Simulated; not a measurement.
# CaSnTeS: from a guess to a relaxed structure, part 2 of 3

Where does this trial cell of CaSnTeS go when cell and atoms are let free?

DFT PBE, scalar-relativistic, plane waves, PAW.

### Step 3. Rough relaxation on the coarse mesh

Edit input.yaml of step 2 so:

```diff
@@ -27 +27,6 @@
   eigenvalues: true
+relax:
+  adjacent_minimum: "off"
+  f_tol: 0.04
+  max_steps: 70
+  cell: { stress_tol: 0.4 }
```

On the command line:

```sh
> dft run input.yaml --threads 1 --pin off --max-ram 2560MiB --backend cpu --events-out ev --progress --plain --runs-dir out
```

Standard output:

```text
Warning: RAYON_NUM_THREADS=1 ignored (pool sized by the plan → 1); use --threads N
Engine: dft, x86_64-unknown-linux-gnu
Pseudopotentials: kind: paw
Pseudopotential: Ca, paw, valence charge 10, recommended cutoff 420 eV (normal), Ca.paw
Pseudopotential: Sn, paw, valence charge 14, recommended cutoff 420 eV (normal), Sn.paw
Pseudopotential: Te, paw, valence charge 16, recommended cutoff 420 eV (normal), Te.paw
Pseudopotential: S, paw, valence charge 6, recommended cutoff 420 eV (normal), S.paw
Functional definition: PBE
  parameter kappa = 0.804
  parameter beta = 0.06672455060314922
  exchange = pbe_x(kappa = kappa, mu = beta*pi^2/3)
  correlation = pbe_c(beta = beta)
Crystal: 8 atoms, lattice volume = 115.073 Å³
Basis set: ecut = 420 eV, 2231 PW (Γ), exchange–correlation on 48×48×192 points (8 copies of the dense FFT grid, shifted against one another)
Bands: 56, of which v1, the nominal top of the filled ones, is band 46 counted from 1 (45 counted from 0)
Symmetry: 12 space group operations
Space group: P63mc (ITA 186), of the structure as read, at distance tolerance 4.9e-5 Å
k-points: 14 of 72
Non-local potential: Ca, projectors of the file, l = 0: 3, l = 1: 2, l = 2: 2
Non-local potential: Sn, projectors of the file, l = 0: 2, l = 1: 2, l = 2: 2, l = 3: 2
Non-local potential: Te, projectors of the file, l = 0: 2, l = 1: 2, l = 2: 2, l = 3: 2
Non-local potential: S, projectors of the file, l = 0: 2, l = 1: 2, l = 2: 2
PAW form: soft (Blöchl's): semilocal exchange-correlation on the pseudo side does not see the compensation charge
PAW one-centre angular grid: Ca, 110 points (default); XC on 64 Gauss nodes
PAW one-centre angular grid: Sn, 590 points (default); XC on 64 Gauss nodes
PAW one-centre angular grid: Te, 590 points (default); XC on 64 Gauss nodes
PAW one-centre angular grid: S, 110 points (default); XC on 64 Gauss nodes
Initial density: superposition of atomic densities (neutral atoms: chi_scale 0, normalization atom), corrected by the library's trained network
Initial wavefunctions: pseudopotential atomic-orbital guess
Functional: x = pbe(κ = 0.804, μ = 0.2195149727645171), c = pbe(β = 0.06672455060314922)
SCF iter   1: F=—  HF=-31430.012018 eV  |F-HF|=—  |Δ(HF+E_count)|=         —  Δρ=9.50e-3  dr2=4.35e-1  ethr=1.77e-3  ⟨swp⟩=10.6  Hψ=3893  notcnv=0  defer=3
preconditioner: auto → Kerker (q_TF=auto, 2.628 Å⁻¹)  [metal: Δε(μ)=0.025 eV  Ē_g=17.428 eV  σ=0.100 eV  W_gap=0.14  n_scr=40 (ndim 8)  ℏωp=28.5 eV  f_vac=0.000  D(μ)=4.51/eV (n_scr^D=40)]
SCF iter   2: F=—  HF=-31429.965737 eV  |F-HF|=—  |Δ(HF+E_count)|=   4.63e-2  Δρ=5.76e-3  dr2=1.80e-1  ethr=4.72e-4  ⟨swp⟩=1.8  Hψ=926  notcnv=0  defer=34
SCF iter   3: F=—  HF=-31429.941434 eV  |F-HF|=—  |Δ(HF+E_count)|=   2.43e-2  Δρ=1.24e-3  dr2=7.54e-3  ethr=1.96e-4  ⟨swp⟩=2.0  Hψ=934  notcnv=0  defer=34
SCF iter   4: F=—  HF=-31429.940463 eV  |F-HF|=—  |Δ(HF+E_count)|=   9.71e-4  Δρ=4.11e-4  dr2=7.22e-4  ethr=8.19e-6  ⟨swp⟩=2.0  Hψ=835  notcnv=0  defer=34
SCF iter   5: F=—  HF=-31429.940368 eV  |F-HF|=—  |Δ(HF+E_count)|=   9.54e-5  Δρ=9.82e-5  dr2=1.26e-5  ethr=7.85e-7  ⟨swp⟩=2.3  Hψ=1048  notcnv=0  defer=34
SCF iter   6: F=—  HF=-31429.940313 eV  |F-HF|=—  |Δ(HF+E_count)|=   5.46e-5  Δρ=4.29e-5  dr2=2.77e-6  ethr=1.37e-8  ⟨swp⟩=2.0  Hψ=1373  notcnv=0  defer=58
SCF iter   7: F=—  HF=-31429.940313 eV  |F-HF|=—  |Δ(HF+E_count)|=   1.28e-7  Δρ=1.00e-5  dr2=1.83e-7  ethr=3.01e-9  ⟨swp⟩=2.6  Hψ=1196  notcnv=0  defer=61
SCF iter   8: F=-31429.940313 eV  HF=-31429.940313 eV  |F-HF|=4.01e-9  |Δ(HF+E_count)|=   1.64e-8  Δρ=2.59e-6  dr2=9.18e-9  ethr=1.09e-10  ⟨swp⟩=10.9  Hψ=3709  notcnv=0
SCF 1 converged in 8 iterations: F = -31429.940313 eV  dr2 = 9.18e-9
relax step   1: F+E_penalty+E_count = -31429.94031295 eV  Δ(F+E_penalty+E_count) = +0.000e0 eV  max|allowed force component| = 6.566e0 eV/Å  Δτ_max = 0.0000 Å  P = +115.955 GPa  Ω = 115.073 Å³  (8 SCF iters, dr2 threshold 1.00e-7 eV, accepted)
Crystal: 8 atoms, lattice volume = 130.600 Å³
Basis set: ecut = 420 eV, 2605 PW (Γ), exchange–correlation on 48×48×192 points (8 copies of the dense FFT grid, shifted against one another)
Initial density: handed on by an earlier stage of this run
Initial wavefunctions: those handed on with the density
SCF iter   1: F=—  HF=-31440.610571 eV  |F-HF|=—  |Δ(HF+E_count)|=         —  Δρ=2.25e-2  dr2=6.42e0  ethr=3.10e-3  ⟨swp⟩=8.9  Hψ=3489  notcnv=0  defer=2
preconditioner: auto → Kerker (q_TF=auto, 2.574 Å⁻¹)  [metal: Δε(μ)=0.035 eV  Ē_g=17.185 eV  σ=0.100 eV  W_gap=0.19  n_scr=40 (ndim 8)  ℏωp=26.8 eV  f_vac=0.000  D(μ)=7.76/eV (n_scr^D=80)]
SCF iter   2: F=—  HF=-31440.083690 eV  |F-HF|=—  |Δ(HF+E_count)|=   5.27e-1  Δρ=1.43e-2  dr2=2.71e0  ethr=3.10e-3  ⟨swp⟩=2.4  Hψ=995  notcnv=0  defer=57
SCF iter   3: F=—  HF=-31439.716341 eV  |F-HF|=—  |Δ(HF+E_count)|=   3.67e-1  Δρ=3.14e-3  dr2=6.64e-2  ethr=2.95e-3  ⟨swp⟩=2.9  Hψ=960  notcnv=0  defer=57
SCF iter   4: F=—  HF=-31439.708145 eV  |F-HF|=—  |Δ(HF+E_count)|=   8.20e-3  Δρ=8.93e-4  dr2=3.42e-3  ethr=7.22e-5  ⟨swp⟩=2.0  Hψ=1030  notcnv=0  defer=56
SCF iter   5: F=—  HF=-31439.707691 eV  |F-HF|=—  |Δ(HF+E_count)|=   4.53e-4  Δρ=3.30e-4  dr2=3.55e-4  ethr=3.72e-6  ⟨swp⟩=2.4  Hψ=1048  notcnv=0  defer=56
SCF iter   6: F=—  HF=-31439.707628 eV  |F-HF|=—  |Δ(HF+E_count)|=   6.32e-5  Δρ=1.19e-4  dr2=3.03e-5  ethr=3.86e-7  ⟨swp⟩=2.0  Hψ=1203  notcnv=0  defer=56
SCF iter   7: F=—  HF=-31439.707625 eV  |F-HF|=—  |Δ(HF+E_count)|=   2.82e-6  Δρ=3.39e-5  dr2=1.79e-6  ethr=3.29e-8  ⟨swp⟩=2.7  Hψ=1321  notcnv=0  defer=56
SCF iter   8: F=-31439.707625 eV  HF=-31439.707625 eV  |F-HF|=7.41e-8  |Δ(HF+E_count)|=   2.64e-7  Δρ=8.86e-6  dr2=1.13e-7  ethr=8.70e-10  ⟨swp⟩=11.9  Hψ=3814  notcnv=0
SCF 2 converged in 8 iterations: F = -31439.707625 eV  dr2 = 1.13e-7
relax step   2: F+E_penalty+E_count = -31439.70762504 eV  Δ(F+E_penalty+E_count) = -9.767e0 eV  max|allowed force component| = 3.648e0 eV/Å  Δτ_max = 0.0567 Å  P = +67.992 GPa  Ω = 130.600 Å³  energy of the carried Pulay correction = -1.301e-2 eV  (8 SCF iters, dr2 threshold 8.00e-7 eV, accepted)
Crystal: 8 atoms, lattice volume = 148.637 Å³
Basis set: ecut = 420 eV, 2955 PW (Γ), exchange–correlation on 48×48×192 points (8 copies of the dense FFT grid, shifted against one another)
SCF iter   1: F=—  HF=-31446.686392 eV  |F-HF|=—  |Δ(HF+E_count)|=         —  Δρ=1.88e-2  dr2=5.36e0  ethr=3.10e-3  ⟨swp⟩=9.1  Hψ=3665  notcnv=0  defer=3
preconditioner: auto → Kerker (q_TF=auto, 2.519 Å⁻¹)  [metal: Δε(μ)=0.018 eV  Ē_g=16.645 eV  σ=0.100 eV  W_gap=0.10  n_scr=54 (ndim 8)  ℏωp=25.1 eV  f_vac=0.000  D(μ)=10.42/eV (n_scr^D=94)]
SCF iter   2: F=—  HF=-31446.234597 eV  |F-HF|=—  |Δ(HF+E_count)|=   4.52e-1  Δρ=1.18e-2  dr2=2.30e0  ethr=3.10e-3  ⟨swp⟩=2.3  Hψ=993  notcnv=0  defer=52
SCF iter   3: F=—  HF=-31445.917248 eV  |F-HF|=—  |Δ(HF+E_count)|=   3.17e-1  Δρ=2.81e-3  dr2=5.88e-2  ethr=2.50e-3  ⟨swp⟩=2.9  Hψ=973  notcnv=0  defer=52
SCF iter   4: F=—  HF=-31445.911635 eV  |F-HF|=—  |Δ(HF+E_count)|=   5.61e-3  Δρ=9.20e-4  dr2=5.12e-3  ethr=6.39e-5  ⟨swp⟩=2.0  Hψ=934  notcnv=0  defer=52
SCF iter   5: F=—  HF=-31445.911179 eV  |F-HF|=—  |Δ(HF+E_count)|=   4.56e-4  Δρ=3.19e-4  dr2=6.23e-4  ethr=5.57e-6  ⟨swp⟩=2.7  Hψ=1221  notcnv=0  defer=52
SCF iter   6: F=—  HF=-31445.911058 eV  |F-HF|=—  |Δ(HF+E_count)|=   1.21e-4  Δρ=1.26e-4  dr2=7.76e-5  ethr=6.77e-7  ⟨swp⟩=2.9  Hψ=1434  notcnv=0  defer=52
SCF iter   7: F=—  HF=-31445.911049 eV  |F-HF|=—  |Δ(HF+E_count)|=   9.47e-6  Δρ=4.38e-5  dr2=5.46e-6  ethr=8.44e-8  ⟨swp⟩=2.3  Hψ=1054  notcnv=0  defer=52
SCF iter   8: F=-31445.911048 eV  HF=-31445.911048 eV  |F-HF|=2.14e-7  |Δ(HF+E_count)|=   1.10e-6  Δρ=1.05e-5  dr2=2.89e-7  ethr=8.70e-10  ⟨swp⟩=12.8  Hψ=4151  notcnv=0
SCF 3 converged in 8 iterations: F = -31445.911048 eV  dr2 = 2.89e-7
relax step   3: F+E_penalty+E_count = -31445.91104766 eV  Δ(F+E_penalty+E_count) = -6.203e0 eV  max|allowed force component| = 1.941e0 eV/Å  Δτ_max = 0.0461 Å  P = +38.118 GPa  Ω = 148.637 Å³  energy of the carried Pulay correction = -2.622e-2 eV  (8 SCF iters, dr2 threshold 8.00e-7 eV, accepted)
[... from here on, the SCF cycles and remarks between the steps are left out ...]
relax step   4: F+E_penalty+E_count = -31449.43566243 eV  Δ(F+E_penalty+E_count) = -3.525e0 eV  max|allowed force component| = 1.050e0 eV/Å  Δτ_max = 0.0388 Å  P = +20.930 GPa  Ω = 167.338 Å³  energy of the carried Pulay correction = -3.816e-2 eV  (8 SCF iters, dr2 threshold 8.00e-7 eV, accepted)
relax step   5: F+E_penalty+E_count = -31451.29928345 eV  Δ(F+E_penalty+E_count) = -1.864e0 eV  max|allowed force component| = 6.015e-1 eV/Å  Δτ_max = 0.0331 Å  P = +10.124 GPa  Ω = 185.013 Å³  energy of the carried Pulay correction = -4.813e-2 eV  (7 SCF iters, dr2 threshold 8.00e-7 eV, accepted)
relax step   6: F+E_penalty+E_count = -31452.08786553 eV  Δ(F+E_penalty+E_count) = -7.886e-1 eV  max|allowed force component| = 3.537e-1 eV/Å  Δτ_max = 0.0275 Å  P = +2.860 GPa  Ω = 199.782 Å³  energy of the carried Pulay correction = -5.563e-2 eV  (8 SCF iters, dr2 threshold 8.00e-7 eV, accepted)
relax step   7: F+E_penalty+E_count = -31452.22203610 eV  Δ(F+E_penalty+E_count) = -1.342e-1 eV  max|allowed force component| = 4.373e-1 eV/Å  Δτ_max = 0.0186 Å  P = -0.481 GPa  Ω = 206.798 Å³  energy of the carried Pulay correction = -5.896e-2 eV  (6 SCF iters, dr2 threshold 8.00e-7 eV, accepted)
relax step   8: F+E_penalty+E_count = -31452.24673106 eV  Δ(F+E_penalty+E_count) = -2.469e-2 eV  max|allowed force component| = 2.642e-1 eV/Å  Δτ_max = 0.0174 Å  P = -0.509 GPa  Ω = 206.762 Å³  energy of the carried Pulay correction = -5.894e-2 eV  (6 SCF iters, dr2 threshold 8.00e-7 eV, accepted)
relax step   9: F+E_penalty+E_count = -31452.26786505 eV  Δ(F+E_penalty+E_count) = -2.113e-2 eV  max|allowed force component| = 2.016e-1 eV/Å  Δτ_max = 0.0246 Å  P = +0.109 GPa  Ω = 205.796 Å³  energy of the carried Pulay correction = -5.849e-2 eV  (6 SCF iters, dr2 threshold 8.00e-7 eV, accepted)
relax step  10: F+E_penalty+E_count = -31452.28049806 eV  Δ(F+E_penalty+E_count) = -1.263e-2 eV  max|allowed force component| = 9.865e-2 eV/Å  Δτ_max = 0.0321 Å  P = -0.052 GPa  Ω = 206.531 Å³  energy of the carried Pulay correction = -5.883e-2 eV  (6 SCF iters, dr2 threshold 8.00e-7 eV, accepted)
relax step  11: F+E_penalty+E_count = -31452.28278265 eV  Δ(F+E_penalty+E_count) = -2.285e-3 eV  max|allowed force component| = 1.461e-2 eV/Å  Δτ_max = 0.0113 Å  P = +0.048 GPa  Ω = 206.492 Å³  energy of the carried Pulay correction = -5.882e-2 eV  (5 SCF iters, dr2 threshold 6.08e-7 eV, accepted)
relax step  12: F+E_penalty+E_count = -31453.10008396 eV  Δ(F+E_penalty+E_count) = -8.173e-1 eV  max|allowed force component| = 7.489e-3 eV/Å  Δτ_max = 0.0000 Å  P = +5.657 GPa  Ω = 206.492 Å³  stress off target by 7.24e0 GPa  SCF on the basis re-selected at this cell (its energy is not comparable with the rows above)  (7 SCF iters)
relax step  13: F+E_penalty+E_count = -31453.51432557 eV  Δ(F+E_penalty+E_count) = -4.142e-1 eV  max|allowed force component| = 6.646e-2 eV/Å  Δτ_max = 0.0212 Å  P = +3.083 GPa  Ω = 217.711 Å³  energy of the carried Pulay correction = -1.589e-3 eV  (7 SCF iters, dr2 threshold 8.00e-7 eV, accepted)
relax step  14: F+E_penalty+E_count = -31453.73314728 eV  Δ(F+E_penalty+E_count) = -2.188e-1 eV  max|allowed force component| = 5.263e-2 eV/Å  Δτ_max = 0.0420 Å  P = +0.716 GPa  Ω = 231.770 Å³  energy of the carried Pulay correction = -3.848e-3 eV  (7 SCF iters, dr2 threshold 8.00e-7 eV, accepted)
relax step  15: F+E_penalty+E_count = -31453.74526606 eV  Δ(F+E_penalty+E_count) = -1.212e-2 eV  max|allowed force component| = 4.110e-2 eV/Å  Δτ_max = 0.0159 Å  P = +0.190 GPa  Ω = 235.443 Å³  energy of the carried Pulay correction = -4.496e-3 eV  (6 SCF iters, dr2 threshold 8.00e-7 eV, accepted)
relax step  16: F+E_penalty+E_count = -31453.74883780 eV  Δ(F+E_penalty+E_count) = -3.572e-3 eV  max|allowed force component| = 3.123e-2 eV/Å  Δτ_max = 0.0201 Å  P = +0.052 GPa  Ω = 237.642 Å³  energy of the carried Pulay correction = -4.897e-3 eV  (7 SCF iters, dr2 threshold 1.06e-7 eV, accepted)
Basis set: ecut = 420 eV, 4581 PW (Γ), exchange–correlation on 60×60×216 points (8 copies of the dense FFT grid, shifted against one another)
iter 1 solved again at ethr=2.23e-6 eV; its pass at ethr=3.10e-3 eV (dr2=2.05e-3 eV) is discarded
SCF iter   1: F=—  HF=-31453.751202 eV  |F-HF|=—  |Δ(HF+E_count)|=         —  Δρ=2.47e-4  dr2=5.90e-6  ethr=2.23e-6  ⟨swp⟩=3.1  Hψ=5707  notcnv=0
eigensolver tolerance schedule: the retry pair's looser diagonalisation over-reported the residual by 345.99 of it (diagonalisation noise at 0.33 of the residual, at the tolerance the schedule requests for it); recorded, not acted on — ethr = c·dr2/N_el stays at c = 1.0e-1
preconditioner: auto → Resta (q_TF=auto, 2.329 Å⁻¹)  ε∞=4.7  [insulator: Δε(μ)=0.997 eV  Ē_g=7.464 eV  σ=0.100 eV  W_gap=1.00  n_scr=52 (ndim 8)  ℏωp=14.5 eV  f_vac=0.023  D(μ)=0.00/eV (n_scr^D=0)  ε∞_Penn≈4.7]
SCF iter   2: F=—  HF=-31453.752441 eV  |F-HF|=—  |Δ(HF+E_count)|=   1.24e-3  Δρ=1.25e-4  dr2=1.52e-6  ethr=6.42e-9  ⟨swp⟩=2.5  Hψ=1441  notcnv=0
SCF iter   3: F=—  HF=-31453.752925 eV  |F-HF|=—  |Δ(HF+E_count)|=   4.84e-4  Δρ=1.62e-5  dr2=7.08e-8  ethr=1.65e-9  ⟨swp⟩=3.0  Hψ=1428  notcnv=0
SCF iter   4: F=—  HF=-31453.752932 eV  |F-HF|=—  |Δ(HF+E_count)|=   7.18e-6  Δρ=1.50e-6  dr2=5.61e-9  ethr=7.69e-11  ⟨swp⟩=2.0  Hψ=1036  notcnv=0
SCF iter   5: F=-31453.752932 eV  HF=-31453.752932 eV  |F-HF|=1.07e-8  |Δ(HF+E_count)|=   3.35e-9  Δρ=6.74e-7  dr2=7.46e-10  ethr=5.57e-12  ⟨swp⟩=8.7  Hψ=3101  notcnv=0
SCF 17 converged in 5 iterations: F = -31453.752932 eV  dr2 = 7.46e-10
relax step  17: F+E_penalty+E_count = -31453.75293227 eV  Δ(F+E_penalty+E_count) = -4.094e-3 eV  max|allowed force component| = 3.066e-2 eV/Å  Δτ_max = 0.0000 Å  P = +0.048 GPa  Ω = 237.642 Å³  stress off target by 9.38e-2 GPa  SCF on the basis re-selected at this cell (its energy is not comparable with the rows above)  (5 SCF iters)
basis re-selected at this cell: Δ(F+E_penalty+E_count) = -4.094e-3 eV, ΔP = -0.004 GPa vs the last step (what re-selecting the basis moved, of the pressure what is left beyond the Pulay correction that the steps carried, after the strain that the cell walked since its last selection, with what the two solves' SCF thresholds leave and, on support functions, any second-order correction that the steps lacked; it is no measure of the basis error at this ecutwfc). The dense FFT grid was sized anew with the basis: this SCF ran on 30×30×108 points, the steps before it on 27×27×108, so part of this shift can come from that change (see relax.cell in the input reference). This SCF's stress stands 9.38e-2 GPa from its target on what of the cell is left free (relax.cell.stress_tol is 4.00e-1 GPa) and its largest allowed force component is 3.07e-2 eV/Å (relax.f_tol is 4.00e-2 eV/Å): within both
SCF converged after 5 iterations
Free energy (F): -31453.752932 eV
Harris-Foulkes:  -31453.752932 eV  (|F-HF|=1.07e-8)
Internal energy: -31453.752932 eV  (E = F + TS)
E sigma→0 (E₀):  -31453.752932 eV
Fermi energy:    7.820337 eV
--- Per-component energies (eV) ---
  E_band       = -1076.567596
  E_kinetic    = 1500.104531
  E_local      = -6854.599077  (includes V_loc(G=0)·N_el)
  E_nonlocal   = -502.414499
  E_hartree    = 3648.943349
  E_xc         = -1485.243087
  E_vxc        = -920.285938  (∫ρ·V_xc dr)
  E_paw        = -20506.992367  (= ΣΔE_a)
  E_vpaw       = -1597.259348  (= ΣTr[D̂ρ^β])
  E_aug_tail   = -0.000389  (compensation charges beyond the density's cutoff)
  E_ewald      = -7253.551393
  E_smearing   = -0.000000  (= −TS)
  E_closure    = 0.000000  (closes the sum)
  Σ components = -31453.752932   (vs F -31453.752932, Δ=0.00e0)
--- Forces (eV/Å), atoms counted from 1 ---
  atom   1  Ca    -0.00000000     0.00000000    -0.01586208
  atom   2  Ca     0.00000000    -0.00000000    -0.01586208
  atom   3  Sn    -0.00000000    -0.00000000     0.02488406
  atom   4  Sn     0.00000000     0.00000000     0.02488406
  atom   5  Te    -0.00000000    -0.00000000    -0.03066102
  atom   6  Te     0.00000000    -0.00000000    -0.03066102
  atom   7  S     -0.00000000     0.00000000     0.02164338
  atom   8  S      0.00000000    -0.00000000     0.02164338
  max |Σ_I F_I| component: 8.68e-6 eV/Å
--- Stress (GPa, compression-positive) ---
        0.025256       0.000000      -0.000000
        0.000000       0.025256       0.000000
       -0.000000       0.000000       0.093759
  P = ⅓ Tr σ = 0.0481 GPa (0.481 kbar)
--- Band table (eV; the first three rows and the last of 14) ---
  k-point 0: bands = ["-33.4851", "-33.4851", "-28.9582", "-28.9582", "-28.9582", "-28.9582", "-28.9568", "-28.9568", "-28.9432", "-28.9432", "-28.9432", "-28.9432", "-14.5376", "-14.5367", "-14.4750", "-14.4750", "-14.4750", "-14.4750", "-14.2179", "-14.2179", "-14.2179", "-14.2179", "-14.1920", "-14.1911", "-14.1855", "-14.1855", "-14.1855", "-14.1855", "-4.7766", "-4.5912", "-4.2014", "-3.9320", "0.4553", "0.8597", "3.9654", "5.4841", "5.5790", "5.5790", "5.6314", "5.6314", "5.7354", "6.6388", "6.6388", "6.7670", "6.7670", "7.3208", "8.9000", "9.6856", "9.6856", "9.7343", "10.0873", "10.0873", "10.5432", "11.0227", "11.0227", "11.0431"]
  k-point 1: bands = ["-33.4851", "-33.4851", "-28.9582", "-28.9582", "-28.9582", "-28.9582", "-28.9568", "-28.9568", "-28.9432", "-28.9432", "-28.9432", "-28.9432", "-14.5372", "-14.5372", "-14.4750", "-14.4750", "-14.4750", "-14.4750", "-14.2179", "-14.2179", "-14.2179", "-14.2179", "-14.1915", "-14.1915", "-14.1855", "-14.1855", "-14.1855", "-14.1855", "-4.7023", "-4.7023", "-4.0493", "-4.0493", "0.6446", "0.6446", "4.4894", "4.4894", "5.6041", "5.6041", "5.6041", "5.6041", "6.7030", "6.7030", "6.7030", "6.7030", "6.7373", "6.7373", "9.3406", "9.3406", "9.8564", "9.8564", "9.8564", "9.8564", "10.7446", "10.7446", "11.3293", "11.3293"]
  k-point 2: bands = ["-33.4841", "-33.4841", "-28.9583", "-28.9583", "-28.9582", "-28.9582", "-28.9566", "-28.9566", "-28.9432", "-28.9432", "-28.9427", "-28.9427", "-14.5339", "-14.5331", "-14.4929", "-14.4928", "-14.4788", "-14.4788", "-14.2188", "-14.2188", "-14.2142", "-14.2142", "-14.1899", "-14.1892", "-14.1880", "-14.1879", "-14.1860", "-14.1859", "-4.6373", "-4.4932", "-4.0115", "-3.7965", "0.5525", "0.8592", "4.1581", "4.4369", "5.1227", "5.1669", "5.2258", "5.4784", "5.5344", "6.1035", "6.3246", "6.4396", "6.4471", "7.3186", "8.9473", "9.3911", "9.6888", "9.7785", "9.9477", "10.2629", "10.5331", "10.8940", "11.1281", "11.2143"]
  k-point 13: bands = ["-33.4806", "-33.4806", "-28.9586", "-28.9586", "-28.9585", "-28.9585", "-28.9556", "-28.9556", "-28.9420", "-28.9420", "-28.9420", "-28.9420", "-14.5342", "-14.5342", "-14.5185", "-14.5185", "-14.5146", "-14.5146", "-14.2148", "-14.2148", "-14.2089", "-14.2089", "-14.1924", "-14.1924", "-14.1904", "-14.1904", "-14.1824", "-14.1824", "-4.1546", "-4.1546", "-3.0541", "-3.0541", "0.4657", "0.4657", "3.6073", "3.6073", "3.9582", "3.9582", "4.0429", "4.0429", "4.6811", "4.6811", "5.9482", "5.9482", "6.1736", "6.1736", "8.3172", "8.3172", "9.4500", "9.4500", "10.4517", "10.4517", "10.5627", "10.5627", "11.8446", "11.8446"]
--- Relaxed structure (15 steps of the walk, 15 accepted, 2 SCFs on fresh bases) ---
  F+E_penalty+E_count = -31453.75293227 eV   max|allowed force component| = 3.066e-2 eV/Å   (the final SCF, on the basis selected at the relaxed cell)
  cell:  # Å, volume = 237.6422 Å³
    - [4.203354872418679, 3.920243591973348e-9, 6.230094364284406e-34]
    - [-2.1016774396043703, 3.6402120986755517, 2.218119378182341e-33]
    - [5.766288356792419e-33, 1.3179990632953763e-32, 15.531052090513722]
  atoms:
    - { symbol: Ca, position: [0.6666666666666667, 0.33333333333333337, 0.34960642304607853] }
    - { symbol: Ca, position: [0.3333333333333333, 0.6666666666666667, 0.8496064230460783] }
    - { symbol: Sn, position: [0.6666666666666667, 0.33333333333333337, 0.12411914922181932] }
    - { symbol: Sn, position: [0.3333333333333333, 0.6666666666666667, 0.6241191492218194] }
    - { symbol: Te, position: [1.3102364788029455e-33, 3.3903135937785275e-34, 0.002380075017498568] }
    - { symbol: Te, position: [-1.5295229723301592e-33, -4.872190806022399e-34, 0.5023800750174985] }
    - { symbol: S, position: [-9.85630037201721e-34, -1.4599665826947738e-34, 0.26120074271460386] }
    - { symbol: S, position: [9.393115141704016e-34, -9.42208013208703e-34, 0.7612007427146037] }
```

Wall time 6.2 min (1 thread of Intel Xeon at 2.50GHz (Skylake/Cascade Lake), shared host); peak memory 0.55 GiB.

Relaxation path:

| step | E - E(step 1) (eV/cell) | largest force component (eV/Å) | pressure (GPa) | volume (Å³) |
| --- | --- | --- | --- | --- |
| 1 | 0.0000 | 6.5656 | 115.95 | 115.07 |
| 2 | -9.7673 | 3.6481 | 67.99 | 130.60 |
| 3 | -15.9707 | 1.9405 | 38.12 | 148.64 |
| 4 | -19.4953 | 1.0501 | 20.93 | 167.34 |
| 5 | -21.3590 | 0.6015 | 10.12 | 185.01 |
| 6 | -22.1476 | 0.3537 | 2.86 | 199.78 |
| 7 | -22.2817 | 0.4373 | -0.48 | 206.80 |
| 8 | -22.3064 | 0.2642 | -0.51 | 206.76 |
| 9 | -22.3276 | 0.2016 | 0.11 | 205.80 |
| 10 | -22.3402 | 0.0986 | -0.05 | 206.53 |
| 11 | -22.3425 | 0.0146 | 0.05 | 206.49 |
| 12 | -23.1598 | 0.0075 | 5.66 | 206.49 |
| 13 | -23.5740 | 0.0665 | 3.08 | 217.71 |
| 14 | -23.7928 | 0.0526 | 0.72 | 231.77 |
| 15 | -23.8050 | 0.0411 | 0.19 | 235.44 |
| 16 | -23.8085 | 0.0312 | 0.05 | 237.64 |
| 17 | -23.8126 | 0.0307 | 0.05 | 237.64 |

Step 1 is the start. Steps 12, 17 each repeat the geometry before them on a plane-wave basis chosen anew, so the energy can jump there without any move.

|  | before | after | change |
| --- | --- | --- | --- |
| a (Å) | 3.095 | 4.203 | +35.8 % |
| b (Å) | 3.095 | 4.203 | +35.8 % |
| c (Å) | 13.869 | 15.531 | +12.0 % |
| volume (Å³/atom) | 14.38 | 29.71 | +106.5 % |
| shortest distance (Å) | 2.287 | 2.788 | +21.9 % |
| space group (0.01 Å) | P6_3mc | P6_3mc | same |

Forces and stress were held to the start's 12 operations: a distortion of lower symmetry was not tested.

[end of part 2 of 3]
